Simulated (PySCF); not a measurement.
# H₁₀NPSi₃: a tour of settings

Aim: see how H₁₀NPSi₃ (`[SiH3]N([SiH3])[SiH2]P`) answers to the choice of functional, basis, grid and SCF options, and what happens with inputs that are wrong on purpose.

Programs: PySCF 2.14.0, with density-fitted response routines of our own. Each step states its level of theory. These are calculated values for one molecule in the gas phase, unless marked as measured. Atoms are numbered from 0 throughout.

## 1. Starting geometry

15 atoms, charge 0, multiplicity 1; geometry from: GFN2-xTB.

Bonds of the start (Å): Si0–N1 1.75, N1–Si2 1.75, N1–Si3 1.74, Si3–P4 2.23, Si0–H5 1.46, Si0–H6 1.46, Si0–H7 1.46, Si2–H8 1.46, Si2–H9 1.46, Si2–H10 1.47, Si3–H11 1.47, Si3–H12 1.47, P4–H13 1.38, P4–H14 1.38.

## 2. Shielding tensors: PBE0/pcSseg-1

What the job is given:

```
{"job": {"kind": "nmr", "xc": "PBE0", "basis": "pcSseg-1", "pop": true, "scf": {"guess": "sap"}}, "charge": 0, "multiplicity": 1}
Si    -1.880675    -1.173333    -0.244313
N     -0.550581    -0.061307    -0.041709
Si    -0.736770     1.601373     0.475476
Si     1.018555    -0.708122    -0.405335
P      2.547232     0.899699    -0.169424
H     -3.106282    -0.456841     0.084354
H     -1.672786    -2.310508     0.654001
H     -1.882183    -1.638312    -1.631940
H     -2.167897     1.818744     0.662144
H     -0.199614     2.488664    -0.556268
H     -0.021601     1.772902     1.744427
H      1.262107    -1.866710     0.466587
H      1.064028    -1.155977    -1.803686
H      3.611608     0.065072    -0.449419
H      2.710444     0.732647     1.193196
```

With the program's defaults for keys left out, this is: GIAO PBE0/pcSseg-1 NMR shielding, non-relativistic, gas phase.

Run with:

```sh
$ OMP_NUM_THREADS=1 python probes_run.py task.json out
```

This one command runs all jobs of the session in turn.

The program printed:

```text
final grid: 112416 points
cycle   1  E = -1258.2890685312  dE =  9.810e+00  |g| = 4.176e+00  |ddm| = 2.476e+01
cycle   2  E = -1208.4258553515  dE =  4.986e+01  |g| = 1.585e+01  |ddm| = 2.923e+01
cycle   3  E = -1236.0209489681  dE = -2.760e+01  |g| = 1.042e+01  |ddm| = 1.255e+01
cycle   4  E = -1248.4346674906  dE = -1.241e+01  |g| = 8.357e+00  |ddm| = 4.071e+00
cycle   5  E = -1254.5004911387  dE = -6.066e+00  |g| = 7.105e+00  |ddm| = 3.267e+00
cycle   6  E = -1257.8624858961  dE = -3.362e+00  |g| = 6.240e+00  |ddm| = 2.961e+00
cycle   7  E = -1263.3510300856  dE = -5.489e+00  |g| = 4.898e+00  |ddm| = 4.112e+00
cycle   8  E = -1266.0081010177  dE = -2.657e+00  |g| = 3.600e+00  |ddm| = 2.438e+00
cycle   9  E = -1269.2668012076  dE = -3.259e+00  |g| = 1.677e+00  |ddm| = 3.993e+00
cycle  10  E = -1268.9663678420  dE =  3.004e-01  |g| = 1.940e+00  |ddm| = 4.617e+00
cycle  11  E = -1269.9838425108  dE = -1.017e+00  |g| = 3.836e-01  |ddm| = 3.504e+00
cycle  12  E = -1270.0117969896  dE = -2.795e-02  |g| = 1.158e-01  |ddm| = 3.373e-01
cycle  13  E = -1270.0161355355  dE = -4.339e-03  |g| = 2.418e-02  |ddm| = 1.986e-01
cycle  14  E = -1270.0163076497  dE = -1.721e-04  |g| = 4.813e-03  |ddm| = 3.752e-02
cycle  15  E = -1270.0163134686  dE = -5.819e-06  |g| = 1.263e-03  |ddm| = 7.425e-03
cycle  16  E = -1270.0163138805  dE = -4.119e-07  |g| = 2.343e-04  |ddm| = 1.851e-03
cycle  17  E = -1270.0163138899  dE = -9.424e-09  |g| = 2.943e-05  |ddm| = 3.129e-04
cycle  18  E = -1270.0163138902  dE = -2.719e-10  |g| = 1.247e-05  |ddm| = 7.281e-05
converged SCF energy = -1270.0163138902

GIAO shielding tensors (ppm)
atom      isotropic    diamagn.    paramagn.     s11        s22        s33       span
  0 Si     390.601     880.069    -489.468    340.811    356.207    474.785    133.974
  1 N      279.757     332.307     -52.550    262.428    286.001    290.841     28.413
  2 Si     393.923     880.263    -486.340    348.616    371.533    461.621    113.005
  3 Si     377.739     881.508    -503.769    324.908    358.816    449.494    124.586
  4 P      619.869     968.358    -348.489    553.280    613.492    692.837    139.556
  5 H       26.904      29.676      -2.772     23.218     25.827     31.668      8.450
  6 H       26.926      29.447      -2.521     23.289     25.020     32.468      9.179
  7 H       26.917      29.313      -2.396     23.239     25.017     32.493      9.254
  8 H       27.036      30.095      -3.058     23.388     26.023     31.698      8.310
  9 H       26.443      29.626      -3.183     22.502     25.484     31.342      8.840
 10 H       27.022      30.415      -3.393     23.248     25.648     32.170      8.923
 11 H       26.116      30.568      -4.452     21.793     25.436     31.120      9.327
 12 H       26.542      30.345      -3.803     22.526     25.516     31.583      9.057
 13 H       30.657      29.811       0.846     25.426     26.632     39.913     14.487
 14 H       30.206      31.157      -0.951     24.956     27.683     37.979     13.023
```

Wall time 48 s (1 thread of Arm Neoverse N1, shared host); peak memory 0.72 GiB.

Shifts follow as δ = σ(reference) − σ, with reference shieldings (ppm) from runs at the same level and on the same kind of geometry: 1H TMS 31.72, 29Si TMS 349.2, 15N NH3 267.7, 31P H3PO4 318.4. The references are single molecules in the gas phase, so shifts against H2O, NH3, PH3, H3PO4 or CFCl3 are not on the usual liquid scales and can be off by tens of ppm. Atoms listed in one row are averaged.

| atoms | environment | σ (ppm) | δ (ppm) |
| --- | --- | --- | --- |
| H11, H12 | hydrogen on a silicon bonded to N, P | 26.33 | 5.39 |
| H5, H6, H7, H8, H9, H10 | hydrogen on a silicon bonded to N | 26.87 | 4.84 |
| H13, H14 | hydrogen on a phosphorus bonded to Si | 30.43 | 1.29 |
| Si3 | silicon bonded to N, P, 2 H | 377.7 | -28.6 |
| Si0, Si2 | silicon bonded to N, 3 H | 392.3 | -43.1 |
| N1 | nitrogen bonded to 3 Si | 279.8 | -12.0 |
| P4 | phosphorus bonded to Si, 2 H | 619.9 | -301.5 |

The run also stored atomic charges by several schemes (e):

| atoms | Mulliken | IAO | Hirshfeld | ESP fit |
| --- | --- | --- | --- | --- |
| Si0, Si2 | 0.63 | 0.73 | 0.34 | 0.45 |
| N1 | -1.09 | -1.03 | -0.35 | -0.44 |
| Si3 | 0.61 | 0.71 | 0.31 | 0.48 |
| P4 | -0.27 | -0.11 | 0.00 | -0.37 |

Mayer bond orders: Si0–N1 0.89, N1–Si2 0.87, N1–Si3 0.91, Si3–P4 1.00.

## 3. NMR shieldings: LDA/IGLO-II

Settings changed since step 2:

```diff
@@ -1,4 +1,4 @@
-{"job": {"kind": "nmr", "xc": "PBE0", "basis": "pcSseg-1", "pop": true, "scf": {"guess": "sap"}}, "charge": 0, "multiplicity": 1}
+{"job": {"kind": "nmr", "xc": "LDA", "basis": "IGLO-II", "pop": false, "scf": {"aux": "sto-3g", "max_cycle": 73}}, "charge": 0, "multiplicity": 1}
 Si    -1.880675    -1.173333    -0.244313
-N     -0.550581    -0.061307    -0.041709
+N     -1.747666    -1.062130    -0.224053
 Si    -0.736770     1.601373     0.475476
```

Level: GIAO LDA/IGLO-II NMR shielding, non-relativistic, gas phase.

The program printed:

```text
final grid: 112416 points
cycle   1  E = -1156.5505197434  dE =  4.042e+01  |g| = 5.498e+00  |ddm| = 1.709e+01
cycle   2  E = -1140.5889493224  dE =  1.596e+01  |g| = 6.979e+00  |ddm| = 1.478e+01
cycle   3  E = -1117.2257639274  dE =  2.336e+01  |g| = 1.010e+01  |ddm| = 1.789e+01
cycle   4  E = -1117.7867477739  dE = -5.610e-01  |g| = 1.000e+01  |ddm| = 5.835e-01
cycle   5  E = -1121.8162535224  dE = -4.030e+00  |g| = 9.832e+00  |ddm| = 1.569e+00
cycle   6  E = -1121.7993692493  dE =  1.688e-02  |g| = 9.835e+00  |ddm| = 6.431e-02
cycle   7  E = -1121.7990002317  dE =  3.690e-04  |g| = 9.835e+00  |ddm| = 3.976e-03
cycle   8  E = -1121.7459101762  dE =  5.309e-02  |g| = 9.842e+00  |ddm| = 2.323e-01
cycle   9  E = -1121.7667528872  dE = -2.084e-02  |g| = 9.828e+00  |ddm| = 4.677e-01
cycle  10  E = -1153.1254503106  dE = -3.136e+01  |g| = 7.121e+00  |ddm| = 9.834e+00
cycle  11  E = -1090.9250874862  dE =  6.220e+01  |g| = 8.481e+00  |ddm| = 2.219e+01
cycle  12  E = -1097.0365780402  dE = -6.111e+00  |g| = 1.197e+01  |ddm| = 2.976e+01
cycle  13  E = -1097.8618424425  dE = -8.253e-01  |g| = 1.191e+01  |ddm| = 1.423e+00
cycle  14  E = -1097.2289027956  dE =  6.329e-01  |g| = 1.198e+01  |ddm| = 1.506e+00
cycle  15  E = -1097.1220921528  dE =  1.068e-01  |g| = 1.201e+01  |ddm| = 5.028e-01
cycle  16  E = -1098.8020867657  dE = -1.680e+00  |g| = 1.180e+01  |ddm| = 4.660e+00
cycle  17  E = -1109.0465107365  dE = -1.024e+01  |g| = 1.082e+01  |ddm| = 1.477e+01
cycle  18  E = -1104.1594973821  dE =  4.887e+00  |g| = 1.174e+01  |ddm| = 5.211e+00
cycle  19  E = -1104.6944648242  dE = -5.350e-01  |g| = 1.445e+01  |ddm| = 2.582e+01
cycle  20  E = -976.4042525125  dE =  1.283e+02  |g| = 1.674e+01  |ddm| = 4.883e+01
cycle  21  E = -1111.0441087552  dE = -1.346e+02  |g| = 6.929e+00  |ddm| = 4.714e+01
cycle  22  E = -1093.4827304989  dE =  1.756e+01  |g| = 1.576e+01  |ddm| = 2.815e+01
cycle  23  E = -1092.3968906008  dE =  1.086e+00  |g| = 1.595e+01  |ddm| = 2.278e+00
cycle  24  E = -1102.3228278684  dE = -9.926e+00  |g| = 1.527e+01  |ddm| = 8.071e+00
cycle  25  E = -1086.2030187200  dE =  1.612e+01  |g| = 1.689e+01  |ddm| = 1.296e+01
cycle  26  E = -1062.9591158452  dE =  2.324e+01  |g| = 1.876e+01  |ddm| = 1.756e+01
cycle  27  E = -982.2671255676  dE =  8.069e+01  |g| = 2.293e+01  |ddm| = 5.726e+01
cycle  28  E = -1038.0446077904  dE = -5.578e+01  |g| = 2.056e+01  |ddm| = 4.791e+01
cycle  29  E = -1024.7085003556  dE =  1.334e+01  |g| = 1.999e+01  |ddm| = 2.119e+01
cycle  30  E = -905.3255578027  dE =  1.194e+02  |g| = 1.361e+01  |ddm| = 5.486e+01
cycle  31  E = -1036.7122076395  dE = -1.314e+02  |g| = 2.685e+01  |ddm| = 3.839e+01
cycle  32  E = -1040.4370180598  dE = -3.725e+00  |g| = 2.655e+01  |ddm| = 2.937e+00
cycle  33  E = -1024.0027042647  dE =  1.643e+01  |g| = 2.944e+01  |ddm| = 6.890e+00
cycle  34  E = -936.0269604947  dE =  8.798e+01  |g| = 3.396e+01  |ddm| = 1.253e+01
cycle  35  E = -879.6596230868  dE =  5.637e+01  |g| = 3.619e+01  |ddm| = 1.019e+02
cycle  36  E = -880.8713446217  dE = -1.212e+00  |g| = 3.609e+01  |ddm| = 1.816e+00
cycle  37  E = -875.4753369450  dE =  5.396e+00  |g| = 3.681e+01  |ddm| = 1.175e+01
cycle  38  E = -664.1979630845  dE =  2.113e+02  |g| = 4.681e+01  |ddm| = 1.965e+02
cycle  39  E = -826.0390105815  dE = -1.618e+02  |g| = 2.532e+01  |ddm| = 2.875e+02
cycle  40  E = -1130.4154825963  dE = -3.044e+02  |g| = 1.115e+01  |ddm| = 5.049e+01
cycle  41  E = -1136.8286760006  dE = -6.413e+00  |g| = 6.301e+00  |ddm| = 2.511e+01
cycle  42  E = -1116.4471428022  dE =  2.038e+01  |g| = 1.038e+01  |ddm| = 2.354e+01
cycle  43  E = -1134.8466940740  dE = -1.840e+01  |g| = 6.839e+00  |ddm| = 1.319e+01
cycle  44  E = -1157.6215039657  dE = -2.277e+01  |g| = 3.285e+00  |ddm| = 1.508e+01
cycle  45  E = -1139.3248353411  dE =  1.830e+01  |g| = 5.044e+00  |ddm| = 1.738e+01
cycle  46  E = -1159.2420408914  dE = -1.992e+01  |g| = 7.307e-01  |ddm| = 1.619e+01
cycle  47  E = -1159.3407595208  dE = -9.872e-02  |g| = 6.701e-01  |ddm| = 2.495e+00
cycle  48  E = -1159.4475636662  dE = -1.068e-01  |g| = 1.899e-01  |ddm| = 1.433e+00
cycle  49  E = -1159.4574429214  dE = -9.879e-03  |g| = 5.441e-02  |ddm| = 4.210e-01
cycle  50  E = -1159.4582866840  dE = -8.438e-04  |g| = 1.305e-02  |ddm| = 1.148e-01
cycle  51  E = -1159.4583336714  dE = -4.699e-05  |g| = 6.621e-03  |ddm| = 3.814e-02
cycle  52  E = -1159.4583456131  dE = -1.194e-05  |g| = 2.384e-03  |ddm| = 1.683e-02
cycle  53  E = -1159.4583469909  dE = -1.378e-06  |g| = 8.958e-04  |ddm| = 6.928e-03
cycle  54  E = -1159.4583472053  dE = -2.144e-07  |g| = 2.688e-04  |ddm| = 2.409e-03
cycle  55  E = -1159.4583472242  dE = -1.889e-08  |g| = 7.440e-05  |ddm| = 7.687e-04
cycle  56  E = -1159.4583472256  dE = -1.377e-09  |g| = 2.868e-05  |ddm| = 2.175e-04
cycle  57  E = -1159.4583472259  dE = -3.079e-10  |g| = 6.867e-06  |ddm| = 7.552e-05
converged SCF energy = -1159.4583472259

GIAO shielding tensors (ppm)
atom      isotropic    diamagn.    paramagn.     s11        s22        s33       span
  0 Si    -345.084     779.355   -1124.439   -489.046   -362.674   -183.531    305.515
  1 N    -1175.150     511.057   -1686.207  -1517.555  -1472.908   -534.986    982.569
  2 Si     450.285     881.800    -431.515    405.936    466.462    478.455     72.519
  3 Si     445.052     884.221    -439.169    428.847    435.133    471.178     42.331
  4 P      537.305     968.156    -430.851    480.819    527.412    603.682    122.863
  5 H       10.591      30.282     -19.690     -1.199     15.469     17.505     18.704
  6 H       11.295      25.884     -14.589     -2.137     17.508     18.513     20.650
  7 H       11.129      26.631     -15.502     -2.295     17.218     18.465     20.760
  8 H       31.151      34.025      -2.874     25.654     30.388     37.411     11.756
  9 H       30.557      34.422      -3.865     27.010     30.834     33.826      6.816
 10 H       31.293      35.916      -4.623     27.677     31.609     34.594      6.917
 11 H       30.435      34.508      -4.072     25.930     28.662     36.715     10.785
 12 H       30.985      34.443      -3.458     26.516     29.504     36.935     10.419
 13 H       33.963      34.983      -1.020     29.687     31.313     40.888     11.201
 14 H       34.677      38.223      -3.545     30.656     32.833     40.543      9.887
```

Wall time 43 s (1 thread of Arm Neoverse N1, shared host); peak memory 0.39 GiB.

It converged, yet the result is unsound: one atom of the first bond was moved so that the bond is 0.1 times as long; the fitting basis sto-3g is not made for Coulomb and exchange fitting here. Its HOMO lies at -4.61 eV, against -7.46 eV in step 2 (PBE0/pcSseg-1), a different level, so the two don't compare directly.

(Part 1 of 2 ends here.)
